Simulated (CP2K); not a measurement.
**C2H5BrGe (SMILES C[CH2][Ge][Br]), step by step**

Wanted: a geometry optimisation (singlet C2H5BrGe, PM3), then energy and forces (doublet C2H5BrGe+, PM3), then a structure relaxation (doublet C2H5BrGe+, PM3) of C2H5BrGe. 

The results are computed with CP2K 2026.2.

## (1) The system as given

C2H5BrGe has 9 atoms, charge 0, and is taken as a singlet. SMILES: `C[CH2][Ge][Br]`. The shape comes from a force field and isn't a relaxed structure. This is one conformer, not always the lowest. The run starts from this shape.

Bond lengths: C1–C2 1.460 Å, C2–Ge3 1.945 Å, Ge3–Br4 2.247 Å, C1–H5 1.157 Å, C1–H6 1.152 Å, C1–H7 1.128 Å, C2–H8 1.139 Å, C2–H9 1.111 Å. Some angles: C1–C2–Ge3 109.4°, C2–Ge3–Br4 112.4°, C1–C2–H8 108.4°, C1–C2–H9 110.8°, Ge3–C2–H8 108.6°, Ge3–C2–H9 110.8°, C2–C1–H5 112.0°, C2–C1–H6 112.3°, C2–C1–H7 113.8°, H8–C2–H9 108.6°.

## (2) A structure relaxation at PM3 (run 1)

Input file molecule.pdb:

```
HETATM    1 C    MOL A   1      -0.285   0.880   0.146  1.00  0.00           C
HETATM    2 C    MOL A   1       0.310  -0.366   0.621  1.00  0.00           C
HETATM    3 Ge   MOL A   1       1.173  -1.279  -0.864  1.00  0.00          GE
HETATM    4 Br   MOL A   1      -0.289  -1.905  -2.452  1.00  0.00          BR
HETATM    5 H    MOL A   1      -1.098   0.695  -0.656  1.00  0.00           H
HETATM    6 H    MOL A   1      -0.827   1.454   0.985  1.00  0.00           H
HETATM    7 H    MOL A   1       0.462   1.604  -0.290  1.00  0.00           H
HETATM    8 H    MOL A   1       1.100  -0.113   1.401  1.00  0.00           H
HETATM    9 H    MOL A   1      -0.458  -1.016   1.092  1.00  0.00           H
END
```

Input file run.inp:

```
&GLOBAL
  PROJECT_NAME run
  RUN_TYPE GEO_OPT
  PRINT_LEVEL LOW
&END GLOBAL

&MOTION
  &GEO_OPT
    OPTIMIZER BFGS
    MAX_ITER 100
    MAX_FORCE 4.5E-04
    RMS_FORCE 3.0E-04
  &END GEO_OPT
  &PRINT
    &TRAJECTORY
      &EACH
        GEO_OPT 1
      &END EACH
    &END TRAJECTORY
    &FORCES ON
      &EACH
        GEO_OPT 1
      &END EACH
    &END FORCES
    &RESTART OFF
    &END RESTART
    &RESTART_HISTORY OFF
    &END RESTART_HISTORY
  &END PRINT
&END MOTION

&FORCE_EVAL
  METHOD QS
  &DFT
    ! Quickstep
    &QS
      METHOD PM3
      EPS_DEFAULT 1.0E-10
      &SE
        &COULOMB
          CUTOFF [angstrom] 50
          RC_RANGE [angstrom] 0
        &END COULOMB
        &EXCHANGE
          CUTOFF [angstrom] 50
          RC_RANGE [angstrom] 0
        &END EXCHANGE
      &END SE
    &END QS
    ! cluster boundary conditions
    &POISSON
      PERIODIC NONE
      POISSON_SOLVER ANALYTIC
    &END POISSON
    ! self-consistent field
    &SCF
      SCF_GUESS ATOMIC
      EPS_SCF 1.0E-07
      MAX_SCF 100
      ADDED_MOS 2
      &DIAGONALIZATION
        ALGORITHM STANDARD
      &END DIAGONALIZATION
      &MIXING
        METHOD DIRECT_P_MIXING
        ALPHA 0.4
      &END MIXING
    &END SCF
    ! extra output
    &PRINT
      &MOMENTS
        PERIODIC F
        REFERENCE COM
        MAX_MOMENT 1
      &END MOMENTS
      &MULLIKEN OFF
      &END MULLIKEN
      &HIRSHFELD OFF
      &END HIRSHFELD
    &END PRINT
  &END DFT
  &SUBSYS
    ! vacuum box
    &CELL
      ABC 12.3 13.5 13.9
      PERIODIC NONE
    &END CELL
    &TOPOLOGY
      COORD_FILE_NAME molecule.pdb
      COORD_FILE_FORMAT PDB
      CONN_FILE_FORMAT OFF
      &CENTER_COORDINATES
      &END CENTER_COORDINATES
    &END TOPOLOGY
  &END SUBSYS
&END FORCE_EVAL
```

Command:

```bash
$ OMP_NUM_THREADS=1 cp2k.psmp run.inp > run.out
```

What it wrote:

```text
CP2K| version string:                                       CP2K version 2026.2
[...]
 GLOBAL| Method name                                                        CP2K
[...]
 GLOBAL| Run type                                                        GEO_OPT
[...]
                             - Atoms:                                          9
[...]
                             - Spherical basis functions:                     21
[...]
 Number of electrons:                                                         24
[...]
     1 P_Mix/Diag. 0.40E+00    0.0     0.74240826       -23.0053517513 -2.30E+01
[...]
  *** SCF run converged in    40 steps ***
[...]
 ENERGY| Total FORCE_EVAL ( QS ) energy [hartree]            -27.727557572019752
[...]
 OPT| Step number                                                              0
[...]
 OPT| Total energy [hartree]                                      -27.7275575720
[...]
 OPT| Step number                                                             39
[...]
 OPT| Total energy [hartree]                                      -27.7377512984
[...]
 OPT| Step number                                                             40
[...]
 OPT| Total energy [hartree]                                      -27.7377513690
[...]
 ***                    GEOMETRY OPTIMIZATION COMPLETED                      ***
[...]
    34 DIIS/Diag.  0.61E-07    0.0     0.00000010       -27.7377513690 -2.13E-14
  *** SCF run converged in    34 steps ***
  Core-core repulsion energy [eV]:                           1220.88154474391513
  Core Hamiltonian energy [eV]:                             -1200.76372976429047
  Two-electron integral energy [eV]:                        -1549.80082959592983
  Electronic energy [eV]:                                   -1975.66414456225584
  Total energy [eV]:                                         -754.78259981834037
  Atomic reference energy [eV]:                               755.54034395045676
  Heat of formation [kcal/mol]:                                17.47399618747171
[...]
 SE_DIPOLE| Moment [Debye]         -2.48874687      -1.13640759      -3.03667509
 SE_DIPOLE| Derivative [a.u.]       0.00000000       0.00000000       0.00000000
 ENERGY| Total FORCE_EVAL ( QS ) energy [hartree]            -27.737751368954484
[...]
```

Wall time 1.7 s (1 thread of Arm Neoverse V2, shared host).

Step by step:

```
step  energy from the first frame kept (eV)  largest force (eV/Å)
   1                                 0.0000                0.8005
   3                                -0.0592                0.3401
   5                                -0.0671                0.0680
   7                                -0.0694                0.0867
   9                                -0.0705                0.0384
  11                                -0.0708                0.0154
  13                                -0.0710                0.0417
  15                                -0.0714                0.0404
  17                                -0.0715                0.0087
  19                                -0.0716                0.0355
  21                                -0.0544                0.4667
  23                                -0.0725                0.0706
  25                                -0.0734                0.0524
  27                                -0.0354                0.7911
  29                                -0.0768                0.0377
  31                                -0.0779                0.0476
  33                                -0.0270                0.7485
  35                                -0.0801                0.0361
  37                                -0.0808                0.0102
  39                                -0.0808                0.0045
  41                                -0.0808                0.0024
```

After the run. Bond lengths: C1–C2 1.477 Å, C2–Ge3 2.084 Å, Ge3–Br4 2.359 Å, C1–H5 1.102 Å, C1–H6 1.101 Å, C1–H7 1.098 Å, C2–H8 1.098 Å, C2–H9 1.094 Å. Some angles: C1–C2–Ge3 106.3°, C2–Ge3–Br4 101.9°, C1–C2–H8 116.2°, C1–C2–H9 115.7°, Ge3–C2–H8 99.6°, Ge3–C2–H9 105.9°, C2–C1–H5 110.8°, C2–C1–H6 111.1°, C2–C1–H7 112.7°, H8–C2–H9 111.1°.

## (3) The doublet cation: energy and forces at PM3 (run 2)

Input file molecule.pdb:

```
HETATM    1 C    MOL A   1       5.802   7.769   7.578  1.00  0.00           C
HETATM    2 C    MOL A   1       6.422   6.579   8.196  1.00  0.00           C
HETATM    3 Ge   MOL A   1       7.373   5.548   6.653  1.00  0.00          GE
HETATM    4 Br   MOL A   1       5.618   5.262   5.104  1.00  0.00          BR
HETATM    5 H    MOL A   1       5.204   7.486   6.697  1.00  0.00           H
HETATM    6 H    MOL A   1       5.125   8.273   8.284  1.00  0.00           H
HETATM    7 H    MOL A   1       6.543   8.510   7.250  1.00  0.00           H
HETATM    8 H    MOL A   1       7.283   6.766   8.850  1.00  0.00           H
HETATM    9 H    MOL A   1       5.730   5.865   8.650  1.00  0.00           H
END
```

Input file job.inp:

```
&FORCE_EVAL
 METHOD QUICKSTEP
 &DFT
  CHARGE 1
  MULTIPLICITY 2
  LSD T
  ! Quickstep
  &QS
   METHOD PM3
   EPS_DEFAULT 1.0E-10
   &SE
    &COULOMB
     CUTOFF [angstrom] 50
     RC_RANGE [angstrom] 0
    &END
    &EXCHANGE
     CUTOFF [angstrom] 50
     RC_RANGE [angstrom] 0
    &END
   &END
  &END
  &POISSON
   PERIODIC NONE
   POISSON_SOLVER ANALYTIC
  &END
  &SCF
   SCF_GUESS ATOMIC
   EPS_SCF 1.0E-07
   MAX_SCF 150
   &DIAGONALIZATION
    ALGORITHM STANDARD
   &END
   &MIXING
    METHOD DIRECT_P_MIXING
    ALPHA 0.4
   &END
  &END
  ! extra output
  &PRINT
   &MOMENTS
    PERIODIC F
    REFERENCE COM
    MAX_MOMENT 1
   &END
   &MO ON
    ENERGIES T
    OCCUPATION_NUMBERS T
    NDIGITS 6
    &EACH
     QS_SCF 0
    &END
    ADD_LAST NUMERIC
   &END
   &HIRSHFELD OFF
   &END
  &END
 &END
 &SUBSYS
  &CELL
   ABC 12.2 13.2 13.7
   PERIODIC NONE
  &END
  &TOPOLOGY
   COORD_FILE_NAME molecule.pdb
   COORD_FILE_FORMAT PDB
   CONN_FILE_FORMAT OFF
   &CENTER_COORDINATES
   &END
  &END
 &END
 ! extra output
 &PRINT
  &FORCES ON
  &END
 &END
&END
&GLOBAL
 PROJECT job
 RUN_TYPE ENERGY_FORCE
 PRINT_LEVEL MEDIUM
&END
```

Command:

```bash
$ OMP_NUM_THREADS=1 cp2k.psmp job.inp > job.out
```

What it wrote:

```text
CP2K| version string:                                       CP2K version 2026.2
 CP2K| Input file name                                                   job.inp

[... 170 lines left out ...]
  Step     Update method      Time    Convergence         Total energy    Change
[... 30 lines left out ...]
  Total energy [eV]:                                         -745.34658071380375
[... 2 lines left out ...]
  Heat of formation [kcal/mol]:                               235.07378333074223
[... 5 lines left out ...]
 *  \___/     SCF run NOT converged. To continue the calculation regardless,   *
 *    |             please set the keyword IGNORE_CONVERGENCE_FAILURE.         *
[... 5 lines left out ...]
 ===== Routine Calling Stack =====

            4 scf_env_do_scf
            3 qs_energies
            2 qs_forces
            1 CP2K

Program received signal SIGABRT: Process abort signal.

Backtrace for this error:
#0  0x5fbe0d1df957 in ???
#1  0x5fbe2da94cac in __pthread_kill_implementation
#2  0x5fbe2da3bfb7 in raise
#3  0x5fbe2da25d37 in abort
#4  0x5fbe0d8b2d83 in ???
#5  0x5fbe0d8b4297 in ???
#6  0x5fbe0e7899ab in ???
#7  0x5fbe0e793c7b in ???
#8  0x5fbe0e60555b in ???
#9  0x5fbe0d494d13 in ???
#10  0x5fbe0d28a0cf in ???
#11  0x5fbe0db6745f in ???
#12  0x5fbe0db69d0b in ???
#13  0x5fbe0d280db3 in ???
#14  0x5fbe0d27ef13 in ???
#15  0x5fbe2da26573 in __libc_start_call_main
#16  0x5fbe2da26657 in __libc_start_main_impl
#17  0x5fbe0d27f06f in ???
#18  0xffffffffffffffff in ???
```

Run time: 0.42 s. Hardware: 1 thread of Arm Neoverse V2, shared host.

The iterations ended before the threshold was met.

## (4) The doublet cation: a structure relaxation at PM3 (run 3)

molecule.pdb is that of step 3.

Changes to job.inp since step 3:

```diff
@@ -1,3 +1,8 @@
+&GLOBAL
+ PROJECT_NAME job
+ RUN_TYPE GEO_OPT
+ PRINT_LEVEL LOW
+&END
 &FORCE_EVAL
- METHOD QUICKSTEP
+ METHOD QS
  &DFT
@@ -5,4 +10,3 @@
   MULTIPLICITY 2
-  LSD T
-  ! Quickstep
+  UNRESTRICTED_KOHN_SHAM T
   &QS
@@ -37,3 +41,2 @@
   &END
-  ! extra output
   &PRINT
@@ -44,10 +47,3 @@
    &END
-   &MO ON
-    ENERGIES T
-    OCCUPATION_NUMBERS T
-    NDIGITS 6
-    &EACH
-     QS_SCF 0
-    &END
-    ADD_LAST NUMERIC
+   &MULLIKEN OFF
    &END
@@ -70,5 +66,24 @@
  &END
- ! extra output
+&END
+&MOTION
+ &GEO_OPT
+  OPTIMIZER BFGS
+  MAX_ITER 100
+  MAX_FORCE 4.5E-04
+  RMS_FORCE 3.0E-04
+ &END
  &PRINT
+  &TRAJECTORY
+   &EACH
+    GEO_OPT 1
+   &END
+  &END
   &FORCES ON
+   &EACH
+    GEO_OPT 1
+   &END
+  &END
+  &RESTART OFF
+  &END
+  &RESTART_HISTORY OFF
   &END
@@ -76,6 +91 @@
 &END
-&GLOBAL
- PROJECT job
- RUN_TYPE ENERGY_FORCE
- PRINT_LEVEL MEDIUM
-&END
```

Command:

```bash
$ OMP_NUM_THREADS=1 cp2k.psmp job.inp > job.out
```

What it wrote:

```text
CP2K| version string:                                       CP2K version 2026.2
 CP2K| Input file name                                                   job.inp

[... 83 lines left out ...]
  Step     Update method      Time    Convergence         Total energy    Change
[... 30 lines left out ...]
  Total energy [eV]:                                         -745.34658071380375
[... 2 lines left out ...]
  Heat of formation [kcal/mol]:                               235.07378333074223
[... 5 lines left out ...]
 *  \___/     SCF run NOT converged. To continue the calculation regardless,   *
 *    |             please set the keyword IGNORE_CONVERGENCE_FAILURE.         *
 *  O/|                                                                        *
 * /| |                                                                        *
 * / \                                                            qs_scf.F:702 *
 *******************************************************************************

 ===== Routine Calling Stack =====

            7 scf_env_do_scf
            6 qs_energies
            5 qs_forces
            4 cp_eval_at
            3 geoopt_bfgs
            2 cp_geo_opt
            1 CP2K

Program received signal SIGABRT: Process abort signal.

Backtrace for this error:
#0  0x4755984ff957 in ???
#1  0x4755b8db4cac in __pthread_kill_implementation
#2  0x4755b8d5bfb7 in raise
#3  0x4755b8d45d37 in abort
#4  0x475598bd2d83 in ???
#5  0x475598bd4297 in ???
#6  0x475599aa99ab in ???
#7  0x475599ab3c7b in ???
#8  0x47559992555b in ???
#9  0x4755987b4d13 in ???
#10  0x4755985aa0cf in ???
#11  0x47559a07f98b in ???
#12  0x47559ad414c3 in ???
#13  0x47559a07ed83 in ???
#14  0x475598e86f57 in ???
#15  0x475598e89d0b in ???
#16  0x4755985a0db3 in ???
#17  0x47559859ef13 in ???
#18  0x4755b8d46573 in __libc_start_call_main
#19  0x4755b8d46657 in __libc_start_main_impl
#20  0x47559859f06f in ???
#21  0xffffffffffffffff in ???
```

It took 0.42 s on 1 thread of Arm Neoverse V2, shared host.

No converged result was reached.

## (5) Results

```
                           quantity                      value
run 1, PM3: total energy at the end               -27.73775 Eh
          run 1, PM3: dipole moment                     4.09 D
      run 1, PM3: heat of formation              17.5 kcal/mol
              doublet cation, run 2  no result (not converged)
              doublet cation, run 3  no result (not converged)
```

**Reading.** The optimisation (run 1, PM3) took 40 steps. 2 of the 3 runs gave no usable result.
